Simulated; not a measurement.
# CH6BNS, SMILES BNCS: harmonic frequencies at the relaxed geometry

Program: the Python package of the program (0.2.0).

`ch6bns.xyz`
```text
10

B    -1.24590    0.91130   -0.04500
N    -0.02070    0.53160    0.67140
C     0.29610   -0.86030    0.36750
S     1.07120   -1.05430   -1.31270
H    -1.33540    0.95370   -1.25570
H    -2.23310    1.33140    0.56190
H     0.78640    1.15930    0.35640
H    -0.51300   -1.51200    0.51160
H     1.10840   -1.17740    1.14510
H     2.16900   -0.33450   -0.99760
```

Script `ch6bns_freq.py`:
```python
# -*- coding: utf-8 -*-
import dft as az
import numpy as np

BASIS_SET = "6-31G*"
FUNCTIONAL = "cam_b3lyp"

ch6bns = az.Crystal.molecule_from_extxyz("ch6bns.xyz")

job = ch6bns.calculation().basis(gaussian=BASIS_SET).functional(FUNCTIONAL)
symbols = [site.symbol for site in ch6bns.cartesian_sites]
start = np.array([site.position_ang for site in ch6bns.cartesian_sites], dtype=float)
def progress(event):
    if event["event"] == "relax_step":
        row = event["data"]
        print(f"step {row['step']:3d}  E = {row['lagrangian_ev']:.6f} eV  max force {row['allowed_force_max_ev_ang']:.4f} eV/A")


summary = job.relax(force_tolerance=0.003).session().plan().execute(on_event=progress).report
end = np.array(summary["positions_ang"])

print("final positions (A) and the move of each atom")
for symbol, xyz, old in zip(symbols, end, start):
    print(f"{symbol:2s} {xyz[0]:10.5f} {xyz[1]:10.5f} {xyz[2]:10.5f}   {np.linalg.norm(xyz - old):7.4f}")

minimum = az.Crystal.molecule()
for symbol, xyz in zip(symbols, end):
    minimum = minimum.atom(symbol, xyz.tolist())
vibrating = (
    minimum.calculation()
    .basis(gaussian=BASIS_SET)
    .functional(FUNCTIONAL)
    .phonons(temperatures=(200, 600, 100))
)
vib = vibrating.run(threads=1).report["vibrations"]
sums = vib["harmonic_sums"]
modes = [m["omega_inv_cm"] for m in sums["modes_at_gamma"] if m["rigid_motion"] == "no"]
print("frequencies (1/cm):", " ".join(f"{w:.0f}" for w in modes))
print("imaginary modes:", sum(w < 0 for w in modes), " zero-point energy:", round(sums["zero_point_energy_ev"], 4), "eV")
print("T (K)   F_vib (eV)   S_vib (meV/K)   C_vib (meV/K)")
for row in zip(sums["temperatures_k"], sums["vibrational_free_energy_ev"], vib["entropy_ev_per_k"], vib["heat_capacity_ev_per_k"]):
    print(f"{row[0]:6.1f} {row[1]:11.4f} {1000 * row[2]:13.4f} {1000 * row[3]:15.4f}")

heavier = vibrating.phonons(masses={"H": 2.014102}).run(threads=1).report["vibrations"]["harmonic_sums"]
print("deuterated (1/cm):", " ".join(f"{m['omega_inv_cm']:.0f}" for m in heavier["modes_at_gamma"] if m["rigid_motion"] == "no"))
print("zero-point energy falls by", round(sums["zero_point_energy_ev"] - heavier["zero_point_energy_ev"], 4), "eV")
```

`python ch6bns_freq.py` gives:
```text
step   1  E = -14133.030918 eV  max force 4.1152 eV/A
step   2  E = -14133.288230 eV  max force 1.1850 eV/A
step   3  E = -14133.398451 eV  max force 0.4808 eV/A
step   4  E = -14133.629869 eV  max force 0.9862 eV/A
step   5  E = -14133.899875 eV  max force 1.1017 eV/A
step   6  E = -14134.259530 eV  max force 1.0992 eV/A
step   7  E = -14134.567774 eV  max force 1.2934 eV/A
step   8  E = -14134.707089 eV  max force 0.6047 eV/A
step   9  E = -14134.786025 eV  max force 0.2462 eV/A
step  10  E = -14134.785892 eV  max force 0.6241 eV/A
step  11  E = -14134.819304 eV  max force 0.1257 eV/A
step  12  E = -14134.836021 eV  max force 0.1708 eV/A
step  13  E = -14134.847075 eV  max force 0.2342 eV/A
step  14  E = -14134.833294 eV  max force 0.5426 eV/A
step  15  E = -14134.855795 eV  max force 0.0944 eV/A
step  16  E = -14134.861403 eV  max force 0.0414 eV/A
step  17  E = -14134.862505 eV  max force 0.0985 eV/A
step  18  E = -14134.863222 eV  max force 0.0484 eV/A
step  19  E = -14134.863358 eV  max force 0.0544 eV/A
step  20  E = -14134.863740 eV  max force 0.0237 eV/A
step  21  E = -14134.863703 eV  max force 0.0151 eV/A
step  22  E = -14134.863782 eV  max force 0.0108 eV/A
step  23  E = -14134.863801 eV  max force 0.0040 eV/A
step  24  E = -14134.863802 eV  max force 0.0051 eV/A
step  25  E = -14134.863803 eV  max force 0.0050 eV/A
step  26  E = -14134.863805 eV  max force 0.0009 eV/A
final positions (A) and the move of each atom
B    -1.42689    0.94698    0.08470    0.2255
N    -0.12167    0.52028    0.30217    0.3830
C     0.38559   -0.81294    0.10491    0.2814
S     1.56202   -1.00781   -1.29086    0.4935
H    -2.23872    0.15040   -0.28583    1.5498
H    -1.69802    2.09279    0.28629    0.9706
H     0.57879    1.18826    0.59932    0.3209
H    -0.45293   -1.46741   -0.13358    0.6495
H     0.86453   -1.19361    1.01054    0.2790
H     2.63031   -0.46814   -0.67476    0.5787
frequencies (1/cm): 86 196 293 391 486 718 798 817 918 1006 1016 1134 1221 1290 1333 1381 1511 1559 2633 2720 2728 3114 3189 3608
imaginary modes: 0  zero-point energy: 2.1169 eV
T (K)   F_vib (eV)   S_vib (meV/K)   C_vib (meV/K)
 200.0      2.0947        0.2702          0.3442
 300.0      2.0589        0.4474          0.5466
 400.0      2.0049        0.6326          0.7470
 500.0      1.9323        0.8185          0.9211
 600.0      1.8414        0.9997          1.0664
deuterated (1/cm): 73 146 239 325 419 577 591 683 725 814 819 879 928 1027 1039 1084 1161 1447 1928 1959 2045 2267 2368 2642
zero-point energy falls by 0.4935 eV
```

Notes:
- Total energies depend on the basis set; only differences at equal settings carry meaning.
- The frequencies are harmonic and unscaled, in a modest basis. The result belongs to the one conformer reached from this start, and soft torsions count as harmonic oscillators.
- Hardware and time: 7.1 min on 1 thread of Arm Neoverse V1, on a shared host, peak memory 0.25 GiB.

(A comment or docstring line of the script was reworded after the run, the code is as it ran; lines on the test bed's own set-up are left out of the output.)
